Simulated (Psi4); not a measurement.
**UB3LYP/def2-TZVPD (density fitting, sweep point 6) run of SiF3 (trifluorosilyl)**

Aim: the vertical ionisation energy of SiF3 (trifluorosilyl) at UB3LYP/def2-TZVPD (density fitting, sweep point 6), from 2 runs. 

The calculation is run with Psi4 1.11.

4 further runs of the same task are left out: 4 set aside as unsound or not needed.

## (1) Starting point

SiF3 has 4 atoms, charge 0, and is taken as a doublet. SMILES: `F[Si](F)F`. Geometry: relaxed at GFN2-xTB.

Bond lengths: F1–Si2 1.590 Å, Si2–F3 1.590 Å, Si2–F4 1.590 Å. Angles: F1–Si2–F3 104.5°, F1–Si2–F4 104.3°, F3–Si2–F4 104.5°.

## (2) A single-point energy at UB3LYP/def2-TZVPD (density fitting, sweep point 6)

job.inp reads:

```
memory 1600 mb

molecule {
  0 2
  F      1.48889632    -0.96183280     2.11466023
  Si    -0.61461452     0.46118766     0.50807177
  F     -1.81933383    -1.68015550    -1.22236934
  F      0.94505203     2.18080064    -1.40036265
  units au
  symmetry c1
}

set {
  basis                def2-TZVPD
  reference            uks
  puream               true
  scf_type             df
  dft_radial_points    99
  dft_spherical_points 590
  d_convergence        1e-08
  e_convergence        1e-08
  maxiter              100
}

e, wfn = energy('b3lyp', return_wfn=True)
```

Started as:

```
$ psi4 job.inp job.out -n 1
```

job.out, shortened:

```text
[...]
  Running in c1 symmetry.
[...]
  Nuclear repulsion =  176.933542921009860
[...]
  Multiplicity = 2
[...]
  Nalpha       = 21
  Nbeta        = 20
[...]
    Number of basis functions: 163
[...]
   @DF-UKS iter   1:  -589.18385675077366   -3.94992e-01   4.46377e-03 DIIS/ADIIS
[...]
   @DF-UKS iter  11:  -589.33353097659096   -1.70530e-12   1.86514e-09 DIIS
[...]
   @S^2 Observed:                7.510220108E-01
[...]
    Orbital Energies [Eh]
    ---------------------
    Alpha Occupied:
       1A    -66.237752     2A    -24.711760     3A    -24.711587
       4A    -24.711515     5A     -5.388411     6A     -3.748190
       7A     -3.746531     8A     -3.746520     9A     -1.246425
      10A     -1.217973    11A     -1.217750    12A     -0.607431
      13A     -0.536398    14A     -0.536226    15A     -0.509865
      16A     -0.484428    17A     -0.484343    18A     -0.456386
      19A     -0.456181    20A     -0.440523    21A     -0.297434
    Alpha Virtual:
      22A     -0.004086    23A     -0.003806    24A      0.013644
      25A      0.044003    26A      0.076099    27A      0.076112
[...]
  @DF-UKS Final Energy:  -589.33353097659096
   => Energetics <=
    Nuclear Repulsion Energy =            176.9335429210098596
    One-Electron Energy =               -1171.6665158721907574
    Two-Electron Energy =                 447.7540397303876034
    DFT Exchange-Correlation Energy =     -42.3545977557975775
    Empirical Dispersion Energy =           0.0000000000000000
    VV10 Nonlocal Energy =                  0.0000000000000000
    Total Energy =                       -589.3335309765909642
[...]
 Multipole Moments:
 ------------------------------------------------------------------------------------
     Multipole            Electronic (a.u.)      Nuclear  (a.u.)        Total (a.u.)
 ------------------------------------------------------------------------------------
 L = 1.  Multiply by 2.5417464519 to convert [e a0] to [Debye]
 Dipole X            :         -0.0511268           -0.4104166           -0.4615434
 Dipole Y            :          0.0367793            0.3079639            0.3447432
 Dipole Z            :          0.0413574            0.3392714            0.3806287
 Magnitude           :                                                    0.6904697
[...]
```

Run time: 17 s. Hardware: 1 thread of Intel Xeon 6975P-C (Granite Rapids), shared host; peak memory 1.1 GiB.

## (3) The singlet cation, same level

job.dat reads:

```
memory 1600 MB

molecule geom {
  1 1
  F      1.48889632    -0.96183280     2.11466023
  Si    -0.61461452     0.46118766     0.50807177
  F     -1.81933383    -1.68015550    -1.22236934
  F      0.94505203     2.18080064    -1.40036265
  units au
  symmetry c1
}

set basis def2-TZVPD
set puream true
set scf_type df
set dft_radial_points 99
set dft_spherical_points 590
set d_convergence 1e-08
set e_convergence 1e-08

E, wfn = energy("b3lyp", return_wfn=True)
```

Started as:

```
$ psi4 -n 1 job.dat job.out
```

job.out, shortened:

```text
[...]
  Running in c1 symmetry.
[...]
  Nuclear repulsion =  176.933542921009860
[...]
  Multiplicity = 1
[...]
  Nalpha       = 20
  Nbeta        = 20
[...]
    Number of basis functions: 163
[...]
   @DF-RKS iter   1:  -588.75754347846271    3.13211e-02   4.29275e-03 ADIIS/DIIS
[...]
   @DF-RKS iter  10:  -588.92367727854514   -9.20863e-12   7.51400e-09 DIIS
[...]
    Orbital Energies [Eh]
    ---------------------
    Doubly Occupied:
       1A    -66.600623     2A    -24.997476     3A    -24.997249
       4A    -24.997164     5A     -5.742793     6A     -4.105476
       7A     -4.099546     8A     -4.099532     9A     -1.518019
      10A     -1.488360    11A     -1.488105    12A     -0.876303
      13A     -0.801221    14A     -0.801038    15A     -0.774989
      16A     -0.747735    17A     -0.747662    18A     -0.721465
      19A     -0.721235    20A     -0.705682
[...]
  @DF-RKS Final Energy:  -588.92367727854514
   => Energetics <=
    Nuclear Repulsion Energy =            176.9335429210098596
    One-Electron Energy =               -1159.5849757853218307
    Two-Electron Energy =                 435.7661234867118765
    DFT Exchange-Correlation Energy =     -42.0383679009450404
    Empirical Dispersion Energy =           0.0000000000000000
    VV10 Nonlocal Energy =                  0.0000000000000000
    Total Energy =                       -588.9236772785451421
[...]
 Multipole Moments:
 ------------------------------------------------------------------------------------
     Multipole            Electronic (a.u.)      Nuclear  (a.u.)        Total (a.u.)
 ------------------------------------------------------------------------------------
 L = 1.  Multiply by 2.5417464519 to convert [e a0] to [Debye]
 Dipole X            :         -0.8158546           -0.4104166           -1.2262713
 Dipole Y            :          0.6115625            0.3079639            0.9195265
 Dipole Z            :          0.6740540            0.3392714            1.0133254
 Magnitude           :                                                    1.8374163
[...]
```

Run time: 11 s. Hardware: 1 thread of Intel Xeon 6975P-C (Granite Rapids), shared host; peak memory 1.1 GiB.

## (4) What came out

At UB3LYP/def2-TZVPD (density fitting, sweep point 6):

```
                                          quantity          value
                        doublet SiF3: total energy  -589.33353 Eh
                       doublet SiF3: dipole moment         1.76 D
  doublet SiF3: HOMO energy (highest over α and β)       -8.09 eV
   doublet SiF3: LUMO energy (lowest over α and β)       -4.40 eV
                                doublet SiF3: ⟨S²⟩          0.751
                      singlet cation: total energy  -588.92368 Eh
                       singlet cation: HOMO energy      -19.20 eV
                       singlet cation: LUMO energy      -13.98 eV
                     singlet cation: HOMO–LUMO gap        5.23 eV
vertical ionisation energy (to the singlet cation)      11.153 eV
```

**Reading.** Removing an electron at fixed nuclei costs 11.15 eV (257 kcal/mol). 
